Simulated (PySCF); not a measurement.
# ZnNH3 (SMILES [NH2][ZnH]) at CASSCF(2,4)/6-31G(d) (spherical functions)

Aim: the vertical singlet–triplet gap of ZnNH3 at CASSCF(2,4)/6-31G* (spherical functions), from 2 runs. The job is set up through a Python script.

Program for the calculation: PySCF 2.14.0.

1 further run of the same task is left out (set aside as unsound or not needed).

### Step 1. The molecule

ZnNH3 has 5 atoms, charge 0, and is taken as a singlet. As SMILES, `[NH2][ZnH]`. The coordinates come from a PBE0-D4/def2-TZVP relaxation.

Bond lengths: N1–Zn2 1.817 Å, N1–H3 1.009 Å, N1–H4 1.009 Å, Zn2–H5 1.523 Å. Angles: N1–Zn2–H5 176.2°, Zn2–N1–H3 119.9°, Zn2–N1–H4 119.9°, H3–N1–H4 108.6°.

### Step 2. A single-point energy at CASSCF(2,4)/6-31G(d) (spherical functions)

run.py reads:

```python
import numpy
from pyscf import gto, scf, mp, mcscf

molecule = gto.Mole()
molecule.atom = '''
N     -0.144000    -0.833800    -0.065600
Zn     0.344900     0.915600    -0.097400
H     -1.046100    -1.111100    -0.422600
H      0.073200    -1.402700     0.739000
H      0.822000     2.358500    -0.194900
'''
molecule.spin = 0
molecule.verbose = 4
molecule.charge = 0
molecule.max_memory = 1860
molecule.basis = '6-31g*'
molecule.build()

mf = molecule.RHF()
mf.conv_tol = 1e-10
mf.kernel()
if not mf.converged:
    mf = mf.newton().run(mf.mo_coeff, mf.mo_occ)

pt = mp.MP2(scf.addons.convert_to_uhf(mf)).run()
noons, natorbs = mcscf.addons.make_natural_orbitals(pt)
print('natural occupations', numpy.round(noons[:40], 4))
cas = mcscf.CASSCF(mf, 4, 2)
cas.fix_spin_(ss=0.0)
cas.natorb = True
cas.kernel(natorbs)
etot = cas.e_tot
print('E = %.10f Eh' % etot)
```

On the command line:

```
$ OMP_NUM_THREADS=1 python run.py
```

Output:

```text
PySCF version 2.14.0

[INPUT] num. atoms = 5
[INPUT] num. electrons = 40
[INPUT] charge = 0
[INPUT] spin (= nelec alpha-beta = 2S) = 0
[INPUT] symmetry False subgroup None
[INPUT] Mole.unit = angstrom
[INPUT] Symbol           X                Y                Z      unit          X                Y                Z       unit  Magmom
[INPUT]  1 N     -0.144000000000  -0.833800000000  -0.065600000000 AA   -0.272120561937  -1.575653642662  -0.123966033771 Bohr   0.0
[INPUT]  2 Zn     0.344900000000   0.915600000000  -0.097400000000 AA    0.651766540362   1.730233239652  -0.184059324533 Bohr   0.0
[INPUT]  3 H     -1.046100000000  -1.111100000000  -0.422600000000 AA   -1.976842498908  -2.099674697004  -0.798598260241 Bohr   0.0
[INPUT]  4 H      0.073200000000  -1.402700000000   0.739000000000 AA    0.138327952318  -2.650718834927   1.396507606054 Bohr   0.0
[INPUT]  5 H      0.822000000000   2.358500000000  -0.194900000000 AA    1.553354874392   4.456919064787  -0.368307621678 Bohr   0.0

nuclear repulsion = 93.4421715210511
number of shells = 24
number of NR pGTOs = 136
number of NR cGTOs = 54
basis = 6-31g*
ecp = {}

******** <class 'pyscf.scf.hf.RHF'> ********
method = RHF
initial guess = minao
damping factor = 0
level_shift factor = 0
DIIS = <class 'pyscf.scf.diis.CDIIS'>
diis_start_cycle = 1
diis_space = 8
diis_damp = 0
SCF conv_tol = 1e-10
SCF conv_tol_grad = None
SCF max_cycles = 50
direct_scf = True
direct_scf_tol = 1e-13
Set gradient conv threshold to 1e-05
Initial guess from minao.
init E= -1833.21217784336
  HOMO = -0.28700343449677  LUMO = 0.0243305940410381  gap/eV = 8.47183
cycle= 1 E= -1833.62255432061  delta_E= -0.41  |g|= 0.331  |ddm|= 1.73
  HOMO = -0.302217877541725  LUMO = 0.0735584504970146  gap/eV = 10.22539
cycle= 2 E= -1833.65201790067  delta_E= -0.0295  |g|= 0.181  |ddm|= 0.418
  HOMO = -0.367900670350967  LUMO = 0.0728447466613709  gap/eV = 11.99329
cycle= 3 E= -1833.65966131779  delta_E= -0.00764  |g|= 0.036  |ddm|= 0.145
  HOMO = -0.360909491077363  LUMO = 0.0739742298760655  gap/eV = 11.83379
cycle= 4 E= -1833.66026445183  delta_E= -0.000603  |g|= 0.00482  |ddm|= 0.0637
  HOMO = -0.360915547408819  LUMO = 0.0740578227825086  gap/eV = 11.83623
cycle= 5 E= -1833.66027928223  delta_E= -1.48e-05  |g|= 0.00171  |ddm|= 0.0104
  HOMO = -0.360796414632534  LUMO = 0.0740396093686191  gap/eV = 11.83249
cycle= 6 E= -1833.66028084704  delta_E= -1.56e-06  |g|= 0.000881  |ddm|= 0.00341
  HOMO = -0.360796778704  LUMO = 0.0740468402126897  gap/eV = 11.83270
cycle= 7 E= -1833.66028110652  delta_E= -2.59e-07  |g|= 0.00023  |ddm|= 0.00116
  HOMO = -0.360784657305886  LUMO = 0.0740501626761709  gap/eV = 11.83246
cycle= 8 E= -1833.66028115002  delta_E= -4.35e-08  |g|= 4.21e-05  |ddm|= 0.000602
  HOMO = -0.360773263938357  LUMO = 0.0740490875923987  gap/eV = 11.83212
cycle= 9 E= -1833.66028115218  delta_E= -2.16e-09  |g|= 9.67e-06  |ddm|= 0.000146
  HOMO = -0.360772739985074  LUMO = 0.0740491452829741  gap/eV = 11.83211
cycle= 10 E= -1833.66028115228  delta_E= -1.01e-10  |g|= 2.59e-06  |ddm|= 3.25e-05
  HOMO = -0.360772842086189  LUMO = 0.0740489850227335  gap/eV = 11.83210
cycle= 11 E= -1833.66028115229  delta_E= -1.07e-11  |g|= 5.44e-07  |ddm|= 7.79e-06
  HOMO = -0.360772901561248  LUMO = 0.0740489889145657  gap/eV = 11.83211
Extra cycle  E= -1833.66028115229  delta_E= 6.59e-12  |g|= 2.57e-07  |ddm|= 1.06e-06
converged SCF energy = -1833.66028115229

******** <class 'pyscf.mp.ump2.UMP2'> ********
nocc = (np.int64(20), np.int64(20)), nmo = (54, 54)
E(UMP2) = -1834.1374098616  E_corr = -0.477128709309276
E(SCS-UMP2) = -1834.10435974211  E_corr = -0.444078589821841
E_corr(same-spin) = -0.14824137847995
E_corr(oppo-spin) = -0.328887330829326
natural occupations [2.0000e+00 2.0000e+00 2.0000e+00 2.0000e+00 2.0000e+00 1.9999e+00
 1.9994e+00 1.9984e+00 1.9984e+00 1.9983e+00 1.9848e+00 1.9848e+00
 1.9846e+00 1.9842e+00 1.9838e+00 1.9809e+00 1.9796e+00 1.9685e+00
 1.9646e+00 1.9618e+00 3.2400e-02 2.4900e-02 2.1800e-02 1.7400e-02
 1.4100e-02 1.3400e-02 1.2700e-02 1.2600e-02 1.2600e-02 8.4000e-03
 7.3000e-03 6.6000e-03 5.6000e-03 5.4000e-03 4.9000e-03 3.7000e-03
 3.5000e-03 3.3000e-03 1.6000e-03 1.6000e-03]

******** <class 'pyscf.mcscf.mc1step.CASSCF'> ********
CAS (1e+1e, 4o), ncore = 19, nvir = 31
max_cycle_macro = 50
max_cycle_micro = 4
conv_tol = 1e-07
conv_tol_grad = None
orbital rotation max_stepsize = 0.02
orbital rotation threshold for CI restart = 0.01
augmented hessian ah_max_cycle = 30
augmented hessian ah_conv_tol = 1e-12
augmented hessian ah_linear dependence = 1e-14
augmented hessian ah_level shift = 1e-08
augmented hessian ah_start_tol = 2.5
augmented hessian ah_start_cycle = 3
augmented hessian ah_grad_trust_region = 3
kf_trust_region = 3
kf_interval = 4
ci_response_space = 4
ci_grad_trust_region = 3
with_dep4 0
natorb = True
canonicalization = True
sorting_mo_energy = False
ao2mo_level = 2
internal_rotation = False
******** <class 'pyscf.fci.addons.SpinPenaltyFCISolver'> ********
max. cycles = 50
conv_tol = 1e-08
davidson only = True
linear dependence = 1e-12
level shift = 0.001
max iter space = 12
nroots = 1
pspace_size = 400
spin = None
CASCI E = -1833.66936754125  S^2 = 0.0000000
Set conv_tol_grad to 0.000316228
macro iter   1 ( 21 JK    4 micro), CASSCF E = -1833.67384236124  dE = -4.47482000e-03  S^2 = 0.0000000
               |grad[o]|=0.0212  |grad[c]|=0.00863  |ddm|=0.00768  |maxRot[o]|=0.157
macro iter   2 ( 21 JK    4 micro), CASSCF E = -1833.67661482396  dE = -2.77246272e-03  S^2 = 0.0000000
               |grad[o]|=0.0164  |grad[c]|=0.0101  |ddm|=0.00258  |maxRot[o]|=0.308
macro iter   3 ( 21 JK    4 micro), CASSCF E = -1833.67849827985  dE = -1.88345589e-03  S^2 = 0.0000000
               |grad[o]|=0.0101  |grad[c]|=0.0072  |ddm|=0.00196  |maxRot[o]|=0.262
macro iter   4 ( 21 JK    4 micro), CASSCF E = -1833.67959886463  dE = -1.10058478e-03  S^2 = 0.0000000
               |grad[o]|=0.00538  |grad[c]|=0.00352  |ddm|=0.00179  |maxRot[o]|=0.256
macro iter   5 ( 21 JK    4 micro), CASSCF E = -1833.68034242369  dE = -7.43559055e-04  S^2 = 0.0000000
               |grad[o]|=0.00375  |grad[c]|=0.00247  |ddm|=0.00071  |maxRot[o]|=0.308
macro iter   6 ( 21 JK    4 micro), CASSCF E = -1833.68080468636  dE = -4.62262669e-04  S^2 = 0.0000000
               |grad[o]|=0.00301  |grad[c]|=0.00272  |ddm|=0.00136  |maxRot[o]|=0.308
macro iter   7 ( 15 JK    4 micro), CASSCF E = -1833.68082194443  dE = -1.72580712e-05  S^2 = 0.0000000
               |grad[o]|=0.00195  |grad[c]|=0.000269  |ddm|=0.00231  |maxRot[o]|=0.0256
macro iter   8 (  8 JK    2 micro), CASSCF E = -1833.68082200491  dE = -6.04857178e-08  S^2 = 0.0000000
               |grad[o]|=0.000197  |grad[c]|=9.38e-05  |ddm|=0.000207  |maxRot[o]|=0.00197
1-step CASSCF converged in   8 macro (149 JK  30 micro) steps
CASSCF canonicalization
Natural occ [1.97625282e+00 2.03175846e-02 1.88360033e-03 1.54599901e-03]
Natural orbital (expansion on meta-Lowdin AOs) in CAS space
               #1        #2        #3        #4
0 N 1s          -0.00732  -0.00048   0.00054  -0.00000
0 N 2s          -0.28861   0.21369   0.22695  -0.00002
0 N 3s          -0.02247  -0.15720   0.20821  -0.00002
0 N 2px          0.22638  -0.05034  -0.09497   0.23492
0 N 2py         -0.75078   0.25955  -0.18042  -0.06120
0 N 2pz         -0.40661   0.11368   0.04625   0.24379
0 N 3px          0.04646   0.18819  -0.08684   0.08385
0 N 3py         -0.09324  -0.44638  -0.01793  -0.02185
0 N 3pz         -0.06818  -0.29339   0.07918   0.08700
0 N 3dxy         0.00538  -0.03147  -0.40005   0.50114
0 N 3dyz        -0.01132   0.05765   0.58421   0.41737
0 N 3dz^2        0.00387  -0.01465  -0.05255   0.44977
0 N 3dxz         0.00441  -0.02361  -0.23806   0.10648
0 N 3dx2-y2      0.01062  -0.04629  -0.32429  -0.01737
1 Zn 1s          0.00022   0.00028   0.00002  -0.00000
1 Zn 2s          0.00085   0.00093   0.00007  -0.00000
1 Zn 3s         -0.00429  -0.00235  -0.00012   0.00000
1 Zn 4s          0.27296   0.47812  -0.00415  -0.00001
1 Zn 5s          0.02431   0.08471   0.03218  -0.00002
1 Zn 2px         0.00015   0.00022  -0.00013   0.00012
1 Zn 2py         0.00032   0.00024   0.00003  -0.00003
1 Zn 2pz        -0.00006  -0.00015   0.00014   0.00013
1 Zn 3px        -0.00058   0.00006   0.00075  -0.00102
1 Zn 3py        -0.00175   0.00179  -0.00035   0.00027
1 Zn 3pz         0.00012   0.00039  -0.00081  -0.00106
1 Zn 4px         0.10407   0.27909  -0.10008   0.08087
1 Zn 4py         0.03791   0.15903  -0.03073  -0.02107
1 Zn 4pz        -0.09076  -0.22897   0.08872   0.08393
1 Zn 5px        -0.00699  -0.04656   0.09587  -0.07686
1 Zn 5py        -0.03578  -0.12766  -0.05864   0.02005
1 Zn 5pz        -0.00225   0.01281  -0.10710  -0.07978
1 Zn 3dxy       -0.01460  -0.06233  -0.00604   0.01362
1 Zn 3dyz       -0.00027   0.01402   0.00530   0.01516
1 Zn 3dz^2       0.01607   0.05825   0.00070   0.00003
1 Zn 3dxz        0.00571   0.00548   0.00435   0.00395
1 Zn 3dx2-y2     0.02368   0.08072  -0.00201   0.00760
1 Zn 4dxy       -0.00942  -0.03157   0.07417  -0.05161
1 Zn 4dyz        0.00661   0.02361  -0.06789  -0.06597
1 Zn 4dz^2       0.00390   0.01068  -0.00772   0.02721
1 Zn 4dxz        0.00233   0.01148  -0.04601  -0.01733
1 Zn 4dx2-y2     0.00246   0.00349   0.02641  -0.04687
1 Zn 4f-3        0.00421   0.02521  -0.05404   0.06938
1 Zn 4f-2       -0.00197  -0.00494   0.06670   0.02918
1 Zn 4f-1        0.00176   0.02235  -0.00465  -0.03224
1 Zn 4f+0        0.00250   0.00381  -0.05061  -0.04132
1 Zn 4f+1       -0.00064   0.00466   0.01592  -0.03076
1 Zn 4f+2        0.00265   0.00224  -0.03146  -0.05176
1 Zn 4f+3       -0.00151   0.01627   0.05497  -0.02869
2 H 1s          -0.03220  -0.08893  -0.21645   0.29720
2 H 2s          -0.00076  -0.01419   0.08954  -0.01287
3 H 1s          -0.03220  -0.08893  -0.21648  -0.29719
3 H 2s          -0.00075  -0.01418   0.08954   0.01286
4 H 1s           0.13554   0.25166   0.01813  -0.00000
4 H 2s           0.03768   0.10933   0.00311   0.00000
<CAS-nat-orb|mo-hf>  20     18      -0.48085738
<CAS-nat-orb|mo-hf>  20     20      -0.79617703
<CAS-nat-orb|mo-hf>  21     22       0.44563884
<CAS-nat-orb|mo-hf>  21     30       0.42471470
<CAS-nat-orb|mo-hf>  21     32      -0.50343578
<CAS-nat-orb|mo-hf>  22     33      -0.41942785
<CAS-nat-orb|mo-hf>  22     38       0.46097156
<CAS-nat-orb|mo-hf>  23     25      -0.47333069
<CAS-nat-orb|mo-hf>  23     39       0.75601205
CASSCF energy = -1833.68082200491
CASCI E = -1833.68082200491  E(CI) = -1.57820630517085  S^2 = 0.0000000
E = -1833.6808220049 Eh
```

Run time: 4.2 s. Hardware: 1 thread of Arm Neoverse V1, shared host; peak memory 0.16 GiB.

### Step 3. The triplet, same level

input.py reads:

```python
import numpy
from pyscf import gto, scf, mp, mcscf

molecule = gto.M(
    atom='''
N     -0.272121    -1.575654    -0.123966
Zn     0.651767     1.730233    -0.184059
H     -1.976842    -2.099675    -0.798598
H      0.138328    -2.650719     1.396508
H      1.553355     4.456919    -0.368308
''',
    verbose=3,
    max_memory=1860,
    basis='6-31g*',
    spin=2,
    unit='bohr',
)

myscf = molecule.ROHF()
myscf.conv_tol = 1e-10
myscf.kernel()
if not myscf.converged:
    myscf = myscf.newton().run(myscf.mo_coeff, myscf.mo_occ)

pt = mp.MP2(scf.addons.convert_to_uhf(myscf)).run()
noons, natorbs = mcscf.addons.make_natural_orbitals(pt)
print('natural occupations', numpy.round(noons[:40], 4))
cas = mcscf.CASSCF(myscf, 4, 2)
cas.fix_spin_(ss=2.0)
cas.natorb = True
cas.kernel(natorbs)
e_tot = cas.e_tot
print(f'total energy: {e_tot:.8f} hartree')
```

On the command line:

```
$ OMP_NUM_THREADS=1 python input.py
```

Output:

```text
converged SCF energy = -1833.50839108551
E(UMP2) = -1833.94760521413  E_corr = -0.439214128622312
E(SCS-UMP2) = -1833.91596954522  E_corr = -0.407578459709973
natural occupations [2.0000e+00 2.0000e+00 2.0000e+00 2.0000e+00 2.0000e+00 1.9999e+00
 1.9993e+00 1.9984e+00 1.9983e+00 1.9983e+00 1.9849e+00 1.9849e+00
 1.9846e+00 1.9842e+00 1.9841e+00 1.9816e+00 1.9792e+00 1.9723e+00
 1.9703e+00 9.9590e-01 9.9280e-01 2.3000e-02 1.9200e-02 1.4300e-02
 1.3900e-02 1.3300e-02 1.2600e-02 1.2500e-02 1.1800e-02 8.6000e-03
 8.0000e-03 7.4000e-03 5.7000e-03 5.1000e-03 4.5000e-03 3.8000e-03
 3.6000e-03 3.5000e-03 3.2000e-03 1.7000e-03]
CASSCF energy = -1833.50919302236
CASCI E = -1833.50919302236  E(CI) = -0.997542703699537  S^2 = 2.0000000
total energy: -1833.50919302 hartree
```

It took 4.2 s on 1 thread of Arm Neoverse V1, shared host; peak memory 0.16 GiB.

### Step 4. Outcome

Level: CASSCF(2,4)/6-31G* (spherical functions).

```
                                        quantity           value
                           singlet: total energy  -1833.68082 Eh
   singlet: dipole moment (Hartree–Fock density)          1.14 D
    singlet: HOMO energy (Hartree–Fock orbitals)        -9.82 eV
    singlet: LUMO energy (Hartree–Fock orbitals)         2.01 eV
  singlet: HOMO–LUMO gap (Hartree–Fock orbitals)        11.83 eV
                           triplet: total energy  -1833.50919 Eh
   triplet: dipole moment (Hartree–Fock density)          5.44 D
vertical energy of the triplet above the singlet        4.670 eV
```

**Reading.** At this shape the triplet lies 4.67 eV (108 kcal/mol) above the singlet. Mulliken charges (singlet) of the mean-field density run from -1.21 on N1 to +0.68 on Zn2.
